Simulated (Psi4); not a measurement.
**SiH3O4 (SMILES [O][Si](O)(O)O): UTPSS/6-31G(d) (spherical functions)**

Aim: the vertical doublet–quartet gap of SiH3O4 at UTPSS/6-31G* (spherical functions), from 2 runs. 

Program for the calculation: Psi4 1.11.

14 further runs of the same task are left out: 12 that didn't finish, 2 set aside as unsound or not needed.

## (1) The system as given

SiH3O4 has 8 atoms, charge 0, and is taken as a doublet. As SMILES, `[O][Si](O)(O)O`. The shape is that of a PBE0-D4/def2-TZVP optimisation. This is one conformer, not always the lowest.

Bond lengths: O1–Si2 1.656 Å, Si2–O3 1.631 Å, Si2–O4 1.622 Å, Si2–O5 1.624 Å, O3–H6 0.959 Å, O4–H7 0.959 Å, O5–H8 0.958 Å. Angles: O1–Si2–O3 102.2°, O1–Si2–O4 107.0°, O1–Si2–O5 116.5°, O3–Si2–O4 116.6°, O3–Si2–O5 108.2°, O4–Si2–O5 106.6°, Si2–O3–H6 117.6°, Si2–O4–H7 116.9°, Si2–O5–H8 118.2°.

## (2) A single-point energy at UTPSS/6-31G(d) (spherical functions)

calc.py

```python
import psi4

psi4.set_memory('2200 MB')
psi4.set_num_threads(1)
psi4.set_output_file('output.dat', False)

geom = psi4.geometry("""
0 2
O     -1.417600     0.247800     1.193000
Si    -0.195800     0.058700     0.091000
O      1.117100    -0.067300     1.049800
O     -0.249900     1.339100    -0.902700
O     -0.266300    -1.263500    -0.849700
H      1.271400     0.633000     1.686700
H     -0.094000     1.173100    -1.833800
H     -0.165000    -2.120800    -0.434300
symmetry c1
""")

psi4.set_options({
    'basis': '6-31G*',
    'reference': 'uks',
    'puream': True,
    'e_convergence': 1e-09,
    'd_convergence': 1e-08,
    'scf_type': 'pk',
    'dft_radial_points': 99,
    'dft_spherical_points': 590,
    'maxiter': 100,
})

energy_value = psi4.energy("tpss")
print(f'tpss energy: {energy_value:.10f} Eh')
```

The run is started by

```console
$ python calc.py
```

output.dat:

```text
[...]
  Running in c1 symmetry.
[...]
  Nuclear repulsion =  257.364163159559894
[...]
  Multiplicity = 2
[...]
  Nalpha       = 25
  Nbeta        = 24
[...]
    Number of basis functions: 80
[...]
   @UKS iter   1:  -591.83245276666537   -1.40069e-01   1.39548e-02 DIIS/ADIIS
[...]
   @UKS iter  17:  -592.29819619639056   -7.95808e-13   4.77961e-09 DIIS
[...]
   @S^2 Observed:                7.526368808E-01
[...]
    Orbital Energies [Eh]
    ---------------------
    Alpha Occupied:
       1A    -65.743343     2A    -18.938055     3A    -18.929559
       4A    -18.917041     5A    -18.912542     6A     -5.166815
       7A     -3.542597     8A     -3.542390     9A     -3.541580
      10A     -0.980992    11A     -0.953449    12A     -0.942290
      13A     -0.898162    14A     -0.541642    15A     -0.495223
      16A     -0.488495    17A     -0.382303    18A     -0.360424
      19A     -0.339194    20A     -0.328569    21A     -0.323754
      22A     -0.302262    23A     -0.296893    24A     -0.283092
      25A     -0.265593
    Alpha Virtual:
[...]
  @UKS Final Energy:  -592.29819619639056
   => Energetics <=
    Nuclear Repulsion Energy =            257.3641631595598938
    One-Electron Energy =               -1330.2943529953236066
    Two-Electron Energy =                 537.2674107899948694
    DFT Exchange-Correlation Energy =     -56.6354171506216844
    Empirical Dispersion Energy =           0.0000000000000000
    VV10 Nonlocal Energy =                  0.0000000000000000
    Total Energy =                       -592.2981961963905633
[...]
 Multipole Moments:
 ------------------------------------------------------------------------------------
     Multipole            Electronic (a.u.)      Nuclear  (a.u.)        Total (a.u.)
 ------------------------------------------------------------------------------------
 L = 1.  Multiply by 2.5417464519 to convert [e a0] to [Debye]
 Dipole X            :         -0.7518966            1.4672624            0.7153658
 Dipole Y            :          0.2215786           -0.4553827           -0.2338040
 Dipole Z            :          0.6064333           -0.8352359           -0.2288026
 Magnitude           :                                                    0.7866150
[...]
```

On the terminal:

```text
tpss energy: -592.2981961964 Eh
```

It took 97 s on 1 thread of Intel Xeon Platinum 8375C at 2.90GHz (Ice Lake), shared host; peak memory 1.4 GiB.

## (3) The quartet: energy and gradient at UTPSS/6-31G(d) (spherical functions)

h3o4si.xyz

```xyz
8
H3O4Si
O     -1.417600     0.247800     1.193000
Si    -0.195800     0.058700     0.091000
O      1.117100    -0.067300     1.049800
O     -0.249900     1.339100    -0.902700
O     -0.266300    -1.263500    -0.849700
H      1.271400     0.633000     1.686700
H     -0.094000     1.173100    -1.833800
H     -0.165000    -2.120800    -0.434300
```

run.py

```python
import psi4

psi4.set_memory('2200 MB')
psi4.set_num_threads(1)
psi4.core.set_output_file('output.dat', False)

with open('h3o4si.xyz') as f:
    atoms = ''.join(f.readlines()[2:])
geom = psi4.geometry('0 4\n' + atoms + 'symmetry c1')

options = {'basis': '6-31G*', 'reference': 'uks', 'puream': True, 'e_convergence': 1e-09, 'd_convergence': 1e-08, 'scf_type': 'pk', 'dft_radial_points': 99, 'dft_spherical_points': 590, 'maxiter': 100}
psi4.set_options(options)

result, w = psi4.gradient("TPSS", return_wfn=True)
print('gradient / Eh bohr^-1')
print(result.np.round(6))
print(f'energy = {w.energy():.10f} Eh')
for k, v in sorted(psi4.core.scalar_variables().items()):
    print(f'{k:45s} {v:18.10f}')
```

The run is started by

```console
$ python run.py
```

output.dat, cut to the lines that bear on the results:

```text
[...]
  Running in c1 symmetry.
[...]
  Nuclear repulsion =  257.364163159559894
[...]
  Multiplicity = 4
[...]
  Nalpha       = 26
  Nbeta        = 23
[...]
    Number of basis functions: 80
[...]
   @UKS iter   1:  -591.44205588444242    2.50328e-01   1.48218e-02 ADIIS/DIIS
[...]
   @UKS iter  22:  -592.03078360568441   -4.32010e-12   8.22068e-09 DIIS
[...]
   @S^2 Observed:                3.757775276E+00
[...]
  @UKS Final Energy:  -592.03078360568441
   => Energetics <=
    Nuclear Repulsion Energy =            257.3641631595598938
    One-Electron Energy =               -1328.2306927377021566
    Two-Electron Energy =                 535.3122131343101273
    DFT Exchange-Correlation Energy =     -56.4764671618522911
    Empirical Dispersion Energy =           0.0000000000000000
    VV10 Nonlocal Energy =                  0.0000000000000000
    Total Energy =                       -592.0307836056844053
[...]
 Multipole Moments:
 ------------------------------------------------------------------------------------
     Multipole            Electronic (a.u.)      Nuclear  (a.u.)        Total (a.u.)
 ------------------------------------------------------------------------------------
 L = 1.  Multiply by 2.5417464519 to convert [e a0] to [Debye]
 Dipole X            :         -1.3179404            1.4672624            0.1493220
 Dipole Y            :          0.3433259           -0.4553827           -0.1120568
 Dipole Z            :          0.7597708           -0.8352359           -0.0754652
 Magnitude           :                                                    0.2013672
[...]
  -Total Gradient:
     Atom            X                  Y                   Z
    ------   -----------------  -----------------  -----------------
       1        0.027134557698     0.001513708972    -0.023026083974
       2       -0.014554268244     0.001148971613     0.010072657970
       3       -0.014810761971     0.041890846018     0.008003483851
       4        0.004880402200    -0.046096865963    -0.025810159843
       5        0.019029688721    -0.010712239871     0.046308055855
       6       -0.012025308114    -0.044318956572    -0.039877931250
       7       -0.002570612946     0.009220668487     0.048537776527
       8       -0.007079708955     0.047303244245    -0.024234022287
[...]
```

On the terminal:

```text
gradient / Eh bohr^-1
[[ 0.027135  0.001514 -0.023026]
 [-0.014554  0.001149  0.010073]
 [-0.014811  0.041891  0.008003]
 [ 0.00488  -0.046097 -0.02581 ]
 [ 0.01903  -0.010712  0.046308]
 [-0.012025 -0.044319 -0.039878]
 [-0.002571  0.009221  0.048538]
 [-0.00708   0.047303 -0.024234]]
energy = -592.0307836057 Eh
CURRENT ENERGY                                   -592.0307836057
CURRENT REFERENCE ENERGY                         -592.0307836057
DD SOLVATION ENERGY                                 0.0000000000
DFT FUNCTIONAL TOTAL ENERGY                      -592.0307836057
DFT TOTAL ENERGY                                 -592.0307836057
DFT VV10 ENERGY                                     0.0000000000
DFT XC ENERGY                                     -56.4764671619
GRID ELECTRONS ALPHA                               25.9999992564
GRID ELECTRONS BETA                                22.9999997229
GRID ELECTRONS TOTAL                               48.9999989793
NUCLEAR REPULSION ENERGY                          257.3641631596
ONE-ELECTRON ENERGY                             -1328.2306927377
PCM POLARIZATION ENERGY                             0.0000000000
PE ENERGY                                           0.0000000000
SCF ITERATION ENERGY                             -592.0307836057
SCF ITERATIONS                                     22.0000000000
SCF TOTAL ENERGY                                 -592.0307836057
TWO-ELECTRON ENERGY                               535.3122131343
XC GRID RADIAL POINTS                              99.0000000000
XC GRID SPHERICAL POINTS                          590.0000000000
XC GRID TOTAL POINTS                           445465.0000000000
```

It took 2.2 min on 1 thread of Intel Xeon Platinum 8375C at 2.90GHz (Ice Lake), shared host; peak memory 1.4 GiB.

## (4) Results

Level: UTPSS/6-31G* (spherical functions).

| quantity | value |
| --- | --- |
| doublet: total energy | -592.29820 Eh |
| doublet: dipole moment | 2.00 D |
| doublet: HOMO energy (highest over α and β) | -6.83 eV |
| doublet: LUMO energy (lowest over α and β) | -5.53 eV |
| doublet: ⟨S²⟩ | 0.753 |
| quartet: total energy | -592.03078 Eh |
| quartet: dipole moment | 0.51 D |
| quartet: HOMO energy (highest over α and β) | -0.59 eV |
| quartet: ⟨S²⟩ | 3.758 |
| quartet: largest force on an atom | 3.127 eV/Å |
| vertical energy of the quartet above the doublet | 7.277 eV |

In words: At this shape the quartet lies 7.28 eV (168 kcal/mol) above the doublet.
